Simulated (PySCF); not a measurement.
**SnHClF (SMILES [F][SnH][Cl]): levels of theory compared**

We compute a comparison of 4 runs (UTPSSh-D3(BJ)/cc-pVTZ-PP, CASSCF(5,5)/SBKJC, URI-MP2/BFD-VDZ) of SnHClF. Input form: a Python script.

The calculation is run with PySCF 2.14.0.

6 further runs of the same task are left out: 2 for a known fault of the program, 2 that didn't finish, 2 set aside as unsound or not needed.

## (1) The system as given

The species is SnHClF (4 atoms), meant as a doublet with charge 0. SMILES: `[F][SnH][Cl]`. Geometry: relaxed at PBE0-D4/def2-TZVP.

Bond lengths: F1–Sn2 1.923 Å, Sn2–Cl3 2.331 Å, Sn2–H4 1.741 Å. Angles: F1–Sn2–Cl3 103.7°, F1–Sn2–H4 104.5°, Cl3–Sn2–H4 108.4°.

## (2) Energy and forces at UTPSSh-D3(BJ)/cc-pVTZ-PP (core potential) (run 1)

run.py

```python
from pyscf import gto, dft

system = gto.M(
    atom='''
F   -1.514800   0.261000   0.860600
Sn  -0.250500  -0.208700  -0.509900
Cl   1.378000  -1.422400   0.633500
H    0.442800   1.309900  -1.004300
''',
    spin=1,
    ecp={'Sn': 'cc-pvtz-pp'},
    symmetry=True,
    basis={'default': 'cc-pvtz-pp', 'F': 'cc-pvtz', 'Cl': 'cc-pvtz', 'H': 'cc-pvtz'},
    max_memory=1860,
    verbose=3,
    charge=0,
)

calc0 = dft.UKS(system)
calc0.xc = 'tpssh'
calc0.disp = 'd3bj'
calc0 = calc0.newton()
calc0.kernel()

energy = calc0.e_tot
print('Final energy', energy)
grad = calc0.nuc_grad_method().kernel()
dip = calc0.dip_moment()
pop, q = calc0.mulliken_pop()
```

Command:

```
OMP_NUM_THREADS=1 python run.py
```

The program printed:

```text
WARN: HOMO -0.0345713794347987 >= LUMO -0.0345713794347986

converged SCF energy = -774.989539312007  <S^2> = 0.75471437  2S+1 = 2.0047088
Final energy -774.9895393120074
--------------- SecondOrderUKS gradients ---------------
         x                y                z
0 F     0.0057573888    -0.0019241334    -0.0060194503
1 Sn    -0.0006752204     0.0012401140     0.0083615233
2 Cl    -0.0039897145     0.0026000722    -0.0026521747
3 H    -0.0009942170    -0.0018105665     0.0004498900
----------------------------------------------
Dipole moment(X, Y, Z, Debye):  0.02360,  0.39893, -2.79980
 ** Mulliken pop       alpha | beta **
pop of  0 F 1s        0.97246 | 0.97259
pop of  0 F 2s        0.52673 | 0.52478
pop of  0 F 3s        0.13960 | 0.13884
pop of  0 F 4s        0.33430 | 0.33645
pop of  0 F 2px       0.25846 | 0.25921
pop of  0 F 2py       0.27503 | 0.26480
pop of  0 F 2pz       0.26304 | 0.24637
pop of  0 F 3px       0.38925 | 0.39019
pop of  0 F 3py       0.40827 | 0.39555
pop of  0 F 3pz       0.39485 | 0.37410
pop of  0 F 4px       0.25136 | 0.25250
pop of  0 F 4py       0.26523 | 0.26610
pop of  0 F 4pz       0.24300 | 0.24302
pop of  0 F 3dxy      0.00001 | 0.00001
pop of  0 F 3dyz      0.00002 | 0.00002
pop of  0 F 3dz^2     0.00002 | 0.00002
pop of  0 F 3dxz      0.00005 | 0.00004
pop of  0 F 3dx2-y2    0.00001 | 0.00001
pop of  0 F 4dxy      0.00038 | 0.00040
pop of  0 F 4dyz      0.00046 | 0.00047
pop of  0 F 4dz^2     0.00065 | 0.00065
pop of  0 F 4dxz      0.00094 | 0.00095
pop of  0 F 4dx2-y2    0.00041 | 0.00039
pop of  0 F 4f-3      0.00000 | 0.00001
pop of  0 F 4f-2      0.00001 | 0.00001
pop of  0 F 4f-1      0.00001 | 0.00000
pop of  0 F 4f+0      0.00001 | 0.00001
[... 78 lines of this table left out ...]
pop of  3 H 3s        0.16526 | 0.10788
pop of  3 H 2px       0.00016 | 0.00017
pop of  3 H 2py       0.00062 | 0.00071
pop of  3 H 2pz       0.00011 | 0.00007
pop of  3 H 3px       0.00182 | 0.00189
pop of  3 H 3py       0.00438 | 0.00479
pop of  3 H 3pz       0.00217 | 0.00084
pop of  3 H 3dxy      0.00010 | 0.00013
pop of  3 H 3dyz      0.00012 | 0.00007
pop of  3 H 3dz^2     0.00004 | 0.00005
pop of  3 H 3dxz      0.00004 | 0.00003
pop of  3 H 3dx2-y2    0.00009 | 0.00010
In total            25.00000 | 24.00000
 ** Mulliken atomic charges   ( Nelec_alpha | Nelec_beta ) **
charge of  0F =     -0.39214  (     4.72460      4.66754 )
charge of  1Sn =      0.75387  (    10.92993     10.31620 )
charge of  2Cl =     -0.29330  (     8.69670      8.59660 )
charge of  3H =     -0.06844  (     0.64877      0.41967 )
```

Wall time 2 min (1 thread of Intel Xeon 6975P-C (Granite Rapids), shared host); peak memory 1.2 GiB.

## (3) Energy and forces at UTPSSh-D3(BJ)/cc-pVTZ-PP (core potential, Cartesian functions) (run 2)

calc.py

```python
# [F][SnH][Cl]
from pyscf import gto, dft

system = gto.M(
    atom='F -1.514800 0.261000 0.860600; Sn -0.250500 -0.208700 -0.509900; Cl 1.378000 -1.422400 0.633500; H 0.442800 1.309900 -1.004300',
    cart=True,
    verbose=3,
    ecp={'Sn': 'cc-pvtz-pp'},
    spin=1,
    max_memory=1860,
    basis={'default': 'cc-pvtz-pp', 'F': 'cc-pvtz', 'Cl': 'cc-pvtz', 'H': 'cc-pvtz'},
)

mf = dft.UKS(system)
mf.xc = 'tpssh'
mf.disp = 'd3bj'
mf = mf.newton()
mf.kernel()

e_tot = mf.e_tot
print('E(%s) = %.9f' % ('TPSSH', e_tot))
grad = mf.nuc_grad_method().kernel()
dip = mf.dip_moment()
pop, q = mf.mulliken_pop()
```

Command:

```
OMP_NUM_THREADS=1 python calc.py
```

The program printed:

```text
WARN: HOMO -0.0348744144185084 >= LUMO -0.0348744144185083

converged SCF energy = -774.990680999265  <S^2> = 0.75471853  2S+1 = 2.004713
E(TPSSH) = -774.990680999
--------------- SecondOrderUKS gradients ---------------
         x                y                z
0 F     0.0053975624    -0.0018004047    -0.0055869849
1 Sn    -0.0005360007     0.0010406503     0.0078902539
2 Cl    -0.0038668619     0.0025234571    -0.0025446313
3 H    -0.0008925116    -0.0016503176     0.0003987681
----------------------------------------------
Dipole moment(X, Y, Z, Debye):  0.04933,  0.39269, -2.80203
 ** Mulliken pop       alpha | beta **
pop of  0  F 1s        0.96988 | 0.96992
pop of  0  F 2s        0.51340 | 0.51173
pop of  0  F 3s        0.14513 | 0.14424
pop of  0  F 4s        0.30556 | 0.30843
pop of  0  F 2px       0.25843 | 0.25921
pop of  0  F 2py       0.27518 | 0.26495
pop of  0  F 2pz       0.26282 | 0.24621
pop of  0  F 3px       0.38946 | 0.39016
pop of  0  F 3py       0.40760 | 0.39485
pop of  0  F 3pz       0.39604 | 0.37519
pop of  0  F 4px       0.24987 | 0.25107
pop of  0  F 4py       0.26455 | 0.26560
pop of  0  F 4pz       0.24081 | 0.24129
pop of  0  F 3dxx      0.00273 | 0.00298
pop of  0  F 3dxy      0.00001 | 0.00001
pop of  0  F 3dxz      0.00004 | 0.00004
pop of  0  F 3dyy      0.00271 | 0.00264
pop of  0  F 3dyz      0.00002 | 0.00002
pop of  0  F 3dzz      0.00304 | 0.00277
pop of  0  F 4dxx      0.00840 | 0.00859
pop of  0  F 4dxy      0.00038 | 0.00040
pop of  0  F 4dxz      0.00095 | 0.00096
pop of  0  F 4dyy      0.00612 | 0.00590
pop of  0  F 4dyz      0.00046 | 0.00048
pop of  0  F 4dzz      0.00927 | 0.00883
pop of  0  F 4fxxx     0.00040 | 0.00070
pop of  0  F 4fxxy     0.00039 | 0.00051
[... 95 lines of this table left out ...]
pop of  3  H 2px       0.00015 | 0.00017
pop of  3  H 2py       0.00060 | 0.00068
pop of  3  H 2pz       0.00010 | 0.00007
pop of  3  H 3px       0.00207 | 0.00217
pop of  3  H 3py       0.00537 | 0.00589
pop of  3  H 3pz       0.00233 | 0.00096
pop of  3  H 3dxx      0.00052 | -0.00008
pop of  3  H 3dxy      0.00011 | 0.00014
pop of  3  H 3dxz      0.00004 | 0.00003
pop of  3  H 3dyy      0.00218 | 0.00147
pop of  3  H 3dyz      0.00012 | 0.00008
pop of  3  H 3dzz      0.00065 | -0.00041
In total            25.00000 | 24.00000
 ** Mulliken atomic charges   ( Nelec_alpha | Nelec_beta ) **
charge of  0F =     -0.37092  (     4.71355      4.65737 )
charge of  1Sn =      0.70767  (    10.95369     10.33865 )
charge of  2Cl =     -0.25066  (     8.67513      8.57553 )
charge of  3H =     -0.08609  (     0.65763      0.42845 )
```

Wall time 2.5 min (1 thread of Intel Xeon 6975P-C (Granite Rapids), shared host); peak memory 1.4 GiB.

Run 3 isn't shown in full; the table further down has it.

## (4) A single-point energy at URI-MP2/BFD-VDZ (core potential) (run 4)

run.py

```python
# [F][SnH][Cl]
from pyscf import gto, scf, mp

system = gto.M(
    atom='''
F     -2.862557     0.493219     1.626298
Sn    -0.473376    -0.394386    -0.963571
Cl     2.604043    -2.687946     1.197141
H      0.836771     2.475352    -1.897852
''',
    spin=1,
    verbose=4,
    max_memory=1860,
    ecp={'F': 'bfd', 'Sn': 'bfd', 'Cl': 'bfd', 'H': 'bfd'},
    unit='bohr',
    basis='bfd-vdz',
)

myscf = scf.UHF(system)
myscf.max_cycle = 100
myscf.kernel()
if not myscf.converged:
    myscf = myscf.newton().run(myscf.mo_coeff, myscf.mo_occ)

pt = mp.MP2(myscf).density_fit().run()
etot = pt.e_tot
print('Final energy', etot)
myscf.analyze()
```

Command:

```
OMP_NUM_THREADS=1 python run.py
```

The program printed:

```text
PySCF version 2.14.0

[INPUT] num. atoms = 4
[INPUT] num. electrons = 19
[INPUT] charge = 0
[INPUT] spin (= nelec alpha-beta = 2S) = 1
[INPUT] symmetry False subgroup None
[INPUT] Mole.unit = bohr
[INPUT] Symbol           X                Y                Z      unit          X                Y                Z       unit  Magmom
[INPUT]  1 F     -1.514799929360   0.261000254793   0.860599839765 AA   -2.862557000000   0.493219000000   1.626298000000 Bohr   0.0
[INPUT]  2 Sn    -0.250499791396  -0.208700083506  -0.509899814303 AA   -0.473376000000  -0.394386000000  -0.963571000000 Bohr   0.0
[INPUT]  3 Cl     1.378000211856  -1.422399767384   0.633499735458 AA    2.604043000000  -2.687946000000   1.197141000000 Bohr   0.0
[INPUT]  4 H      0.442800143959   1.309899867405  -1.004300028099 AA    0.836771000000   2.475352000000  -1.897852000000 Bohr   0.0

nuclear repulsion = 25.4011502780121
number of shells = 18
number of NR pGTOs = 172
number of NR cGTOs = 44
basis = bfd-vdz
ecp = {'F': 'bfd', 'Sn': 'bfd', 'Cl': 'bfd', 'H': 'bfd'}

[... 89 lines left out ...]
WARN: Even tempered Gaussians are generated as DF auxbasis for  F Cl Sn H
[... 30 lines left out ...]
Final energy -43.056479122724475
[... 2 lines left out ...]
Nuclear Repulsion Energy =              25.401150278012146
[... 1 line left out ...]
Two-electron Energy =                   54.587271703257862
[... 1 line left out ...]
DFT Exchange-Correlation Energy =       -8.335188606872201
[... 4 lines left out ...]
MO #2   energy= -1.10600226849636  | -1.09509724632958  occ= 1 | 1
[... 2 lines left out ...]
MO #44  energy= 4.24969257600968   | 4.25554307774614   occ= 0 | 0
[... 66 lines left out ...]
Dipole moment(X, Y, Z, Debye):  0.35764,  0.72110, -3.72968
```

It took 1.6 s on 1 thread of Intel Xeon 6975P-C (Granite Rapids), shared host; peak memory 0.13 GiB.

## (5) All runs side by side

| run | level | Cartesian functions | symmetry | energy (Eh) | dipole moment (D) of the reference | HOMO energy (eV) | LUMO energy (eV) | wall time |
| --- | --- | --- | --- | --- | --- | --- | --- | --- |
| 1 | UTPSSh-D3(BJ)/cc-pVTZ-PP (core potential) | no | yes | -774.989539 | 2.83 | -6.78 | -4.75 | 2 min |
| 2 | UTPSSh-D3(BJ)/cc-pVTZ-PP (core potential, Cartesian functions) | yes | no | -774.990681 | 2.83 | -6.79 | -4.76 | 2.5 min |
| 3 | CASSCF(5,5)/SBKJC (density fitting, core potential) | no | yes | -42.433033 | 4.81 | – | – | 8.7 s |
| 4 | URI-MP2/BFD-VDZ (core potential) | no | no | -43.056479 | 3.82 | -10.18 | -0.84 | 1.6 s |

## (6) Summary of results

| quantity | value |
| --- | --- |
| run 4: total energy | -43.05648 Eh |
| run 4: dipole moment (Hartree–Fock density) | 3.82 D |
| run 4: HOMO energy (Hartree–Fock orbitals) (highest over α and β) | -10.18 eV |
| run 4: LUMO energy (Hartree–Fock orbitals) (lowest over α and β) | -0.84 eV |
| run 4: correlation energy | -386.1 mEh |
| run 4: ⟨S²⟩ of the reference determinant | 0.759 |

All runs together took 4.7 min, the longest 2.5 min.
